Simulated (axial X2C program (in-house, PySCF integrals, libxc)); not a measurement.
# BiO: bond curves with and without spin–orbit coupling

Aim: find the lowest determinant of BiO, scan the bond at several levels and fit the constants, once spin-free and once with spin–orbit coupling.

Computed with an in-house X2C program for linear molecules on PySCF integrals. Level: all-electron X2C, Bi dyall-cv3z, O dyall-av3z.

All values are calculated.

**1. The job**

The input, task.json:

```json
{"zs": [83, 8], "q": 0, "bas": ["dyall-cv3z", "dyall-av3z"], "levels": ["PBE0", "HF", "BP86"], "cc": true, "r0": 1.98, "thr": -1.0, "nmax": 90, "npts": 10, "nst": 2, "ntry": 6}
```

Keys: zs atomic numbers; q charge; bas basis sets; levels methods (HF also brings MP2); cc coupled cluster on or off; r0 starting distance in Å; thr threshold in hartree for freezing inner shells (an s shell follows its p shell); nmax most natural virtual spinors; npts points asked for on the curve; nst determinants followed; ntry starts of the search.

The run is started by

```console
$ python so2c.py task.json out
```

Spin-free means the one-electron spin-free X2C Hamiltonian; two-component (2c) means X2C with spin–orbit coupling and atomic mean-field two-electron Coulomb and Gaunt terms. Basis: Bi dyall-cv3z contracted to [12s14p10d6f1g], O dyall-av3z contracted to [7s6p3d2f]; Gaussian nuclei, density fitting. Masses: Bi 208.980 u, O 15.995 u.

Notation: σ, π±, δ± give the projection m of an orbital's angular momentum (0, ±1, ±2), α and β its spin, Λ and M_S the sums; ω is the projection of a spinor's total angular momentum and Ω the sum. Logs are in hartree.

The results follow Hamiltonian by Hamiltonian and level by level.

**2. State search with PBE0**

PBE0 moves the distance from 1.980 Å to 1.921 Å and compares determinants there.

Spin-free determinants:

```
ΔE (eV)             state                                  open shells
   0.00  M_S = 1/2, Λ = 1                    beyond closed shells: π+α
   1.84  M_S = 3/2, Λ = 1  beyond closed shells: 2 × π+α, π+β, 2 × π-α
   2.37  M_S = 3/2, Λ = 0           beyond closed shells: σα, π+α, π-α
   2.69  M_S = 1/2, Λ = 0           beyond closed shells: σβ, π+α, π-α
   2.81  M_S = 1/2, Λ = 1  beyond closed shells: π+α, 2 × π+β, 2 × π-α
   2.81  M_S = 1/2, Λ = 3  beyond closed shells: 2 × π+α, 2 × π+β, π-α
   3.11  M_S = 1/2, Λ = 0                     beyond closed shells: σα
```

Two-component determinants:

| ΔE (eV) | state | open shells |
| --- | --- | --- |
| 0.00 | Ω = 1/2 | excess of +ω over −ω: ω = 1/2 |
| 0.93 | Ω = 3/2 | excess of +ω over −ω: ω = 3/2 |
| 2.10 | Ω = 3/2 | excess of +ω over −ω: ω = 3/2 |
| 2.38 | Ω = 5/2 | excess of +ω over −ω: ω = -1/2, 2 × ω = 3/2 |
| 2.51 | Ω = 1/2 | excess of +ω over −ω: 2 × ω = -1/2, ω = 3/2 |
| 3.28 | Ω = 7/2 | excess of +ω over −ω: ω = 1/2, 2 × ω = 3/2 |
| 3.38 | Ω = 5/2 | excess of +ω over −ω: 2 × ω = 1/2, ω = 3/2 |

**3. PBE0, spin-free**

State followed: M_S = 1/2, Λ = 1 (beyond closed shells: π+α). The scan is laid around 1.921 Å, a first estimate of the minimum, and this SCF restarts from the orbitals of the search.

Output at 1.921 Å:

```text
spin-free X2C-1e  PBE0
basis functions 209  fitting functions 1141  grid points 5079
iter        total energy     max residual
   1     -21610.603181097     3.56e-05
   2     -21610.603181119     2.67e-05
   3     -21610.603181123     3.66e-05
   4     -21610.603181131     2.02e-05
   5     -21610.603181133     1.48e-05
converged
one-electron -29905.93182348  Coulomb 8524.40251334  exact exchange -101.41741231  xc functional -310.56831088  nuclear repulsion 182.91185219
```

Along the bond, energies from the lowest point:

| R (Å) | E (eV) | μ (D) | HOMO (eV) | LUMO (eV) | iterations |
| --- | --- | --- | --- | --- | --- |
| 1.748 | 0.4721 | -3.34 | -5.18 | -3.34 | 28 |
| 1.806 | 0.1502 | -3.64 | -5.31 | -3.47 | 26 |
| 1.863 | 0.0072 | -3.93 | -5.44 | -3.59 | 25 |
| 1.921 | 0.0000 | -4.19 | -5.57 | -3.71 | 5 |
| 1.988 | 0.1171 | -4.47 | -5.71 | -3.83 | 31 |
| 2.055 | 0.3192 | -4.53 | -5.84 | -3.78 | 36 |

Dipoles are positive if O is the positive end.

Outer orbitals at the reference distance:

```csv
symmetry,occupied,ε (eV),atomic character
δ+α,yes,-30.31,100% Bi d
δ-α,yes,-30.26,100% Bi d
δ+β,yes,-30.13,100% Bi d
δ-β,yes,-30.13,100% Bi d
π+α,yes,-30.11,99% Bi d
π-α,yes,-30.09,99% Bi d
π-β,yes,-30.03,99% Bi d
π+β,yes,-30.03,99% Bi d
σα,yes,-24.77,"72% O s, 11% Bi d, 8% Bi s"
σβ,yes,-24.47,"72% O s, 11% Bi d, 7% Bi s"
σα,yes,-16.18,"63% Bi s, 19% O p, 9% O s"
σβ,yes,-15.46,"63% Bi s, 20% O p, 9% O s"
π+α,yes,-9.01,"77% O p, 19% Bi p"
σα,yes,-8.85,"63% O p, 26% Bi p, 6% Bi s"
σβ,yes,-8.68,"62% O p, 26% Bi p, 7% Bi s"
π-α,yes,-8.37,"73% O p, 24% Bi p"
π+β,yes,-8.16,"78% O p, 18% Bi p, 2% Bi d"
π-β,yes,-8.16,"78% O p, 18% Bi p, 2% Bi d"
π+α,yes,-5.57,"70% Bi p, 19% O p, 5% Bi d"
π-α,no,-3.71,"66% Bi p, 23% O p, 6% Bi d"
π-β,no,-2.98,"72% Bi p, 18% O p, 5% Bi d"
π+β,no,-2.98,"72% Bi p, 18% O p, 5% Bi d"
σα,no,-0.70,"63% Bi p, 15% Bi d, 12% O p"
```

PBE0 fields in the half plane through the axis: z from -2.4 to 4.2 Å across, distance from the axis 0.15 to 2.25 Å upwards; Bi lies at z = 0 and O at z = 1.921 Å; the ELF is damped to zero where the density is low.

log10 density (e/bohr³). Ten even steps from ' ' (-5.22 ) to '@' (1.95 ):
```
....::::::--------------::::::::::......      
..::::------------------------::::::::....    
::::------==============------------::::....  
::::----======++++++==============----::::....
::----====++++++++++++++++++++++====----::....
::----==++++********++++++++**++++++==--::::..
::--====++++**######**++**********++==----::..
::--====++**##%%@@%%##******####**++====--::..
```

ELF. Ten even steps from '0' (0.00 ) to '9' (0.87 ):
```
00012445432100000000000
00124666653100000000000
00246777764211111100000
01356776654323443210000
01367654443335676421000
02467544543258998742000
02576557675269999863100
02576563537278119963100
```

Re = 1.895 Å, ωe = 800 cm⁻¹, Be = 0.3161 cm⁻¹, De = 3.36 eV, μ = -4.07 D.

**4. HF, spin-free**

Output at 1.921 Å:

```text
spin-free X2C-1e  HF
basis functions 209  fitting functions 1141  grid points 5079
iter        total energy     max residual
   1     -21604.287107168     6.46e-01
   2     -21604.328540809     1.37e-02
   3     -21604.329046982     6.22e-02
   4     -21604.331307264     9.95e-03
   5     -21604.331598137     3.92e-03
   6     -21604.332559174     2.77e-02
   7     -21604.332752805     7.43e-02
   8     -21604.335556507     4.46e-02
   9     -21604.340736340     4.16e-02
  10     -21604.348220300     4.72e-02
  11     -21604.355697127     4.56e-02
  12     -21604.364130992     2.13e-02
  13     -21604.365242239     9.19e-03
  14     -21604.365886227     2.62e-03
  15     -21604.365936036     1.66e-03
  16     -21604.365951568     4.53e-04
  17     -21604.365957705     2.66e-04
  18     -21604.365959458     2.48e-04
  19     -21604.365959990     1.58e-04
  20     -21604.365960080     5.05e-05
  21     -21604.365960092     6.68e-06
  22     -21604.365960093     3.09e-06
  23     -21604.365960093     1.15e-06
converged
one-electron -29906.81402930  Coulomb 8525.49415351  exact exchange -405.95793649  xc functional 0.00000000  nuclear repulsion 182.91185219
```

No constants are quoted: the lowest point is the long end of the scan.

**5. BP86, spin-free**

The SCF at the reference distance of 1.921 Å:

```text
spin-free X2C-1e  BP86
basis functions 209  fitting functions 1141  grid points 5079
iter        total energy     max residual
   1     -21613.429695723     2.94e-01
   2     -21613.433125982     1.90e-01
   3     -21613.435895864     6.07e-03
   4     -21613.436122000     1.19e-02
   5     -21613.436170313     1.43e-03
   6     -21613.436181973     1.68e-03
   7     -21613.436183893     3.53e-04
   8     -21613.436184121     2.40e-04
   9     -21613.436184196     5.67e-05
  10     -21613.436184207     3.55e-05
  11     -21613.436184208     8.46e-06
converged
one-electron -29905.57883100  Coulomb 8524.02876467  exact exchange 0.00000000  xc functional -414.79797006  nuclear repulsion 182.91185219
```

No constants are quoted: too few points lie around the minimum for a second fit to confirm the first.

**6. MP2 and beyond, spin-free**

Correlated methods: 11 electrons correlated (frozen shells, counted by type: Bi 5 s, 4 p, 3 d, 1 f; O 1 s), 247 virtual spinors in MP2, 90 natural virtuals in coupled cluster.

Output of the correlated part at 1.921 Å:

```text
correlated 11  virtual 247  natural virtual 90  E(MP2) -0.284725968  MP2 remainder -0.012074678
iter   CCSD correlation   residual
   1     -0.279713494   1.43e-01
   2     -0.289447497   8.64e-02
   3     -0.297173090   6.51e-02
   4     -0.304551476   5.07e-02
   5     -0.309705567   2.83e-02
   6     -0.310548633   1.43e-02
   7     -0.311518864   7.72e-03
   8     -0.311533211   4.14e-03
   9     -0.311657985   2.21e-03
  10     -0.311652356   1.04e-03
  11     -0.311638441   5.39e-04
  12     -0.311646307   2.95e-04
  13     -0.311642092   1.67e-04
  14     -0.311641707   9.95e-05
  15     -0.311639645   5.16e-05
  16     -0.311639027   1.84e-05
  17     -0.311639080   7.59e-06
  18     -0.311639180   4.43e-06
  19     -0.311639389   2.46e-06
  20     -0.311639542   1.20e-06
  21     -0.311639588   5.21e-07
  22     -0.311639637   3.20e-07
  23     -0.311639649   1.27e-07
(T) -0.015665150  T1 0.1508  D1 0.4567  max T2 0.136
```

T1 in the output is the amplitude norm over the root of the electron number; divide by √2 for the Lee–Taylor value.

MP2: No constants are quoted: the reference is strongly spin-contaminated.

CCSD: Re = 1.910 Å, ωe = 711 cm⁻¹, Be = 0.3111 cm⁻¹, De = 2.78 eV. T1 at Re = 0.108 (Lee–Taylor, the printed value over √2).

CCSD(T): Re = 1.907 Å, ωe = 746 cm⁻¹, Be = 0.3119 cm⁻¹, De = 3.08 eV. T1 at Re = 0.108 (Lee–Taylor, the printed value over √2).

**7. A higher determinant, spin-free**

State: M_S = 3/2, Λ = 1 (beyond closed shells: 2 × π+α, π+β, 2 × π-α).

Output at the reference distance:

```text
spin-free X2C-1e  PBE0
basis functions 209  fitting functions 1141  grid points 5079
iter        total energy     max residual
   1     -21610.535664650     5.62e-05
   2     -21610.535664672     3.60e-05
   3     -21610.535664679     1.14e-05
converged
one-electron -29906.85611247  Coulomb 8525.45726838  exact exchange -101.45427447  xc functional -310.59439831  nuclear repulsion 182.91185219
```

| R (Å) | E above the lowest PBE0 point (eV) |
| --- | --- |
| 1.748 | 3.476 |
| 1.806 | 2.740 |
| 1.863 | 2.208 |
| 1.921 | 1.837 |
| 1.988 | 1.562 |
| 2.055 | 1.417 |

No constants are quoted: the lowest point is the long end of the scan.

**8. The spin-free curves together**

Energy (eV) of the followed determinant, spin-free, from each level's lowest point:

| R (Å) | PBE0 | HF | MP2 (spin-contaminated) | CCSD | CCSD(T) | BP86 |
| --- | --- | --- | --- | --- | --- | --- |
| 1.748 | 0.472 | 1.155 | 0.465 | 0.516 | 0.522 | 0.682 |
| 1.806 | 0.150 | 0.681 | 0.294 | 0.188 | 0.190 | 0.290 |
| 1.863 | 0.007 | 0.354 | 0.141 | 0.031 | 0.029 | 0.076 |
| 1.921 | 0.000 | 0.148 | 0.043 | 0.000 | 0.000 | 0.000 |
| 1.988 | 0.117 | 0.026 | 0.000 | 0.068 | 0.080 | 0.040 |
| 2.055 | 0.319 | 0.000 | 0.025 | 0.202 | 0.234 | 0.180 |

**9. PBE0, 2c**

State followed: Ω = 1/2 (excess of +ω over −ω: ω = 1/2). The scan is laid around 1.921 Å, a first estimate of the minimum, and this SCF restarts from the orbitals of the search.

The SCF at the reference distance of 1.921 Å:

```text
two-component X2C + atomic mean field  PBE0
basis functions 209  fitting functions 1141  grid points 5079
iter        total energy     max residual
   1     -21618.155867627     2.40e-05
   2     -21618.155867627     1.45e-06
converged
one-electron -29891.26835052  Coulomb 8523.39191020  exact exchange -101.42329466  xc functional -310.67411648  nuclear repulsion 182.91185219  atomic mean-field constant -21.09386835
```

Along the bond, energies from the lowest point:

| R (Å) | E (eV) | μ (D) | HOMO (eV) | LUMO (eV) | iterations |
| --- | --- | --- | --- | --- | --- |
| 1.748 | 0.5662 | -3.46 | -5.49 | -2.84 | 29 |
| 1.806 | 0.2179 | -3.75 | -5.63 | -2.97 | 28 |
| 1.863 | 0.0438 | -4.00 | -5.77 | -3.09 | 28 |
| 1.921 | 0.0000 | -4.21 | -5.90 | -3.19 | 2 |
| 1.988 | 0.0651 | -4.40 | -6.04 | -3.28 | 31 |
| 2.055 | 0.2120 | -4.50 | -6.16 | -3.32 | 35 |

Dipoles are positive if O is the positive end.

Outer spinors at the reference distance:

```csv
ω,occupied,ε (eV),atomic character,λ mixture
-1/2,yes,-31.62,"96% Bi d, 2% O s","51% σ, 49% π"
1/2,yes,-31.62,96% Bi d,"52% π, 48% σ"
3/2,yes,-31.58,100% Bi d,"82% δ, 18% π"
-3/2,yes,-31.47,100% Bi d,"80% δ, 20% π"
-1/2,yes,-28.93,"90% Bi d, 7% O s","50% σ, 50% π"
1/2,yes,-28.89,"91% Bi d, 6% O s","52% σ, 48% π"
-5/2,yes,-28.61,100% Bi d,100% δ
5/2,yes,-28.51,100% Bi d,100% δ
-3/2,yes,-28.48,99% Bi d,"80% π, 20% δ"
3/2,yes,-28.47,99% Bi d,"82% π, 18% δ"
-1/2,yes,-24.78,"69% O s, 15% Bi d, 7% Bi s","99% σ, 1% π"
1/2,yes,-24.12,"70% O s, 13% Bi d, 7% Bi s","99% σ, 1% π"
-1/2,yes,-15.85,"64% Bi s, 20% O p, 8% O s",100% σ
1/2,yes,-15.29,"62% Bi s, 21% O p, 9% O s",100% σ
1/2,yes,-9.46,"66% O p, 29% Bi p","79% π, 21% σ"
-1/2,yes,-8.90,"57% O p, 32% Bi p, 6% Bi s","93% σ, 7% π"
-3/2,yes,-8.59,"84% O p, 12% Bi p, 2% Bi d",100% π
1/2,yes,-8.52,"70% O p, 20% Bi p, 6% Bi s","74% σ, 26% π"
3/2,yes,-7.85,"81% O p, 15% Bi p, 2% Bi d",100% π
-1/2,yes,-7.85,"66% O p, 29% Bi p","95% π, 5% σ"
1/2,yes,-5.90,"65% Bi p, 24% O p, 4% Bi d","94% π, 6% σ"
-1/2,no,-3.19,"54% Bi p, 34% O p, 6% Bi d","95% π, 5% σ"
-3/2,no,-3.09,"77% Bi p, 13% O p, 4% Bi d",100% π
3/2,no,-2.46,"75% Bi p, 15% O p, 5% Bi d",100% π
-1/2,no,-0.52,"65% Bi p, 14% Bi d, 12% O p","98% σ, 2% π"
```

PBE0 fields in the half plane through the axis: z from -2.4 to 4.2 Å across, distance from the axis 0.15 to 2.25 Å upwards; Bi lies at z = 0 and O at z = 1.921 Å; the ELF is damped to zero where the density is low.

log10 density (e/bohr³). Ten even steps from '0' (-5.21 ) to '9' (1.95 ):
```
11222333333222222111000
12223333333333322221100
22233444444433333322110
22334445544444444332211
23344555555555554433211
23345566666555655543221
23445567776566666543321
23445678987666776544321
```

ELF. Ten even steps from '0' (0.00 ) to '9' (0.86 ):
```
00001334321000000000000
00023566542100000000000
00135677654211111100000
01356776654223443210000
01467654443335676421000
02467544543258998742000
02576557675269999863100
03676563536278119963100
```

Re = 1.916 Å, ωe = 728 cm⁻¹, Be = 0.3091 cm⁻¹, De = 3.28 eV, μ = -4.20 D.

**10. HF, 2c**

The SCF at the reference distance of 1.921 Å:

```text
two-component X2C + atomic mean field  HF
basis functions 209  fitting functions 1141  grid points 5079
iter        total energy     max residual
   1     -21611.751635130     1.08e+00
   2     -21611.794586043     1.67e-02
   3     -21611.798328037     9.11e-02
   4     -21611.802630265     7.63e-02
   5     -21611.807714501     1.20e-02
   6     -21611.810761547     3.57e-02
   7     -21611.812824263     2.25e-02
   8     -21611.813221698     3.93e-03
   9     -21611.813586263     1.27e-02
  10     -21611.813844357     1.02e-02
  11     -21611.814037038     4.16e-03
  12     -21611.814181534     2.08e-03
  13     -21611.814259009     3.35e-03
  14     -21611.814274417     1.28e-03
  15     -21611.814282968     6.71e-04
  16     -21611.814284881     6.49e-04
  17     -21611.814285449     1.86e-04
  18     -21611.814285519     2.23e-05
  19     -21611.814285528     2.57e-05
  20     -21611.814285530     7.22e-06
  21     -21611.814285530     2.20e-06
converged
one-electron -29892.21481053  Coulomb 8524.50340260  exact exchange -405.92086144  xc functional 0.00000000  nuclear repulsion 182.91185219  atomic mean-field constant -21.09386835
```

No constants are quoted: the lowest point is the long end of the scan.

**11. BP86, 2c**

Output at 1.921 Å:

```text
two-component X2C + atomic mean field  BP86
basis functions 209  fitting functions 1141  grid points 5079
iter        total energy     max residual
   1     -21621.019817899     3.74e-01
   2     -21621.020905029     3.27e-02
   3     -21621.025007388     1.38e-01
   4     -21621.026362638     3.21e-02
   5     -21621.026638135     1.28e-02
   6     -21621.026674052     1.06e-02
   7     -21621.026690683     7.42e-04
   8     -21621.026690978     6.93e-04
   9     -21621.026691216     1.13e-04
  10     -21621.026691235     1.54e-04
  11     -21621.026691241     2.20e-05
  12     -21621.026691241     9.81e-06
converged
one-electron -29890.74105516  Coulomb 8522.84410828  exact exchange 0.00000000  xc functional -414.94772820  nuclear repulsion 182.91185219  atomic mean-field constant -21.09386835
```

No constants are quoted: too few points lie around the minimum for a second fit to confirm the first.

**12. Correlated methods, 2c**

Correlated methods: 11 electrons correlated (frozen shells, counted by type: Bi 5 s, 4 p, 3 d, 1 f; O 1 s), 247 virtual spinors in MP2, 90 natural virtuals in coupled cluster.

Output of the correlated part at 1.921 Å:

```text
correlated 11  virtual 247  natural virtual 90  E(MP2) -0.299906245  MP2 remainder -0.013800918
iter   CCSD correlation   residual
   1     -0.291039347   1.62e-01
   2     -0.302241428   9.46e-02
   3     -0.310556496   6.17e-02
   4     -0.313659430   4.10e-02
   5     -0.316731887   2.64e-02
   6     -0.318200153   1.50e-02
   7     -0.318816354   6.39e-03
   8     -0.318986952   3.06e-03
   9     -0.318968412   1.97e-03
  10     -0.319040796   1.36e-03
  11     -0.319011523   7.39e-04
  12     -0.319031273   3.95e-04
  13     -0.319023774   2.43e-04
  14     -0.319018786   1.41e-04
  15     -0.319018813   7.64e-05
  16     -0.319018927   3.92e-05
  17     -0.319019820   1.99e-05
  18     -0.319020517   1.05e-05
  19     -0.319020538   5.56e-06
  20     -0.319020654   3.52e-06
  21     -0.319020623   2.29e-06
  22     -0.319020594   1.61e-06
  23     -0.319020585   9.37e-07
(T) -0.015167536  T1 0.1192  D1 0.3492  max T2 0.112
```

MP2: No constants are quoted: the reference is strongly spin-contaminated.

CCSD: No constants are quoted: too few points lie around the minimum for a second fit to confirm the first.

CCSD(T): No constants are quoted: too few points lie around the minimum for a second fit to confirm the first.

**13. A higher determinant, 2c**

State: Ω = 3/2 (excess of +ω over −ω: ω = 3/2).

Output at the reference distance:

```text
two-component X2C + atomic mean field  PBE0
basis functions 209  fitting functions 1141  grid points 5079
iter        total energy     max residual
   1     -21618.121668770     1.92e-05
   2     -21618.121668771     3.54e-06
converged
one-electron -29890.06852285  Coulomb 8522.20476645  exact exchange -101.41856276  xc functional -310.65733344  nuclear repulsion 182.91185219  atomic mean-field constant -21.09386835
```

| R (Å) | E above the lowest PBE0 point (eV) |
| --- | --- |
| 1.748 | 1.441 |
| 1.806 | 1.115 |
| 1.863 | 0.960 |
| 1.921 | 0.931 |
| 1.988 | 0.999 |
| 2.055 | 1.128 |

Re = 1.909 Å, ωe = 710 cm⁻¹, Be = 0.3114 cm⁻¹, μ = -3.59 D. Te = 0.93 eV.

**14. The 2c curves together**

Energy (eV) of the followed determinant, 2c, from each level's lowest point:

| R (Å) | PBE0 | HF | MP2 (spin-contaminated) | CCSD | CCSD(T) | BP86 |
| --- | --- | --- | --- | --- | --- | --- |
| 1.748 | 0.566 | 0.997 | 0.003 | 0.589 | 0.573 | 0.749 |
| 1.806 | 0.218 | 0.597 | 0.006 | 0.239 | 0.232 | 0.336 |
| 1.863 | 0.044 | 0.315 | 0.005 | 0.057 | 0.055 | 0.101 |
| 1.921 | 0.000 | 0.133 | 0.000 | 0.000 | 0.000 | 0.000 |
| 1.988 | 0.065 | 0.024 | 0.020 | 0.039 | 0.045 | 0.008 |
| 2.055 | 0.212 | 0.000 | 0.076 | 0.149 | 0.164 | 0.114 |

The whole job took 4.5 min on 1 thread of Arm Neoverse V1, shared host; peak memory 0.75 GiB.

**15. What came out**

Lowest determinant that the search found at its distance, spin-free: M_S = 1/2, Λ = 1 (beyond closed shells: π+α).

Lowest determinant that the search found at its distance, 2c: Ω = 1/2 (excess of +ω over −ω: ω = 1/2).

```csv
Hamiltonian,level,Re (Å),ωe (cm⁻¹),De (eV),μ (D)
spin-free,PBE0,1.895,800,3.36,-4.07
spin-free,CCSD,1.910,711,2.78,n/a
spin-free,CCSD(T),1.907,746,3.08,n/a
2c,PBE0,1.916,728,3.28,-4.20
```

Dipoles are positive if O is the positive end. No constants: spin-free HF (the lowest point is the long end of the scan); spin-free MP2 (the reference is strongly spin-contaminated); spin-free BP86 (too few points lie around the minimum for a second fit to confirm the first); 2c HF (the lowest point is the long end of the scan); 2c MP2 (the reference is strongly spin-contaminated); 2c CCSD (too few points lie around the minimum for a second fit to confirm the first); 2c CCSD(T) (too few points lie around the minimum for a second fit to confirm the first); 2c BP86 (too few points lie around the minimum for a second fit to confirm the first).

Time per point (s) on 1 thread of Arm Neoverse V1, shared host (2c runs); the times are rough: PBE0 2.8.

What this shows: At PBE0, going from spin-free to two-component changes Re by +21 mÅ, ωe by -9.0 %, so spin–orbit coupling matters for this bond. It costs about 1.6 times the time. De moves by -0.08 eV; both De rest on single-determinant atoms, which can miss part of an open shell's spin–orbit lowering.

De refers to Bi + O, each in the lowest determinant found, which need not be this curve's own limit. Each curve is one determinant whose occupation by symmetry is held fixed; it was picked as the lowest of a PBE0 search that is not exhaustive. Dissociation energies refer to the lowest single-determinant-based atoms at the same level and basis. Density functionals use the spin component along the axis (collinear). Coupled cluster ran in a truncated set of natural virtual spinors; the MP2 energy of the rest was added. The spin-free determinant is spin-contaminated at some levels. With the outer-core shells frozen, correlated bond lengths of heavy atoms tend to come out a few hundredths of an ångström too long. T1 at Re is 0.108 (Lee–Taylor), above the customary mark of 0.02.
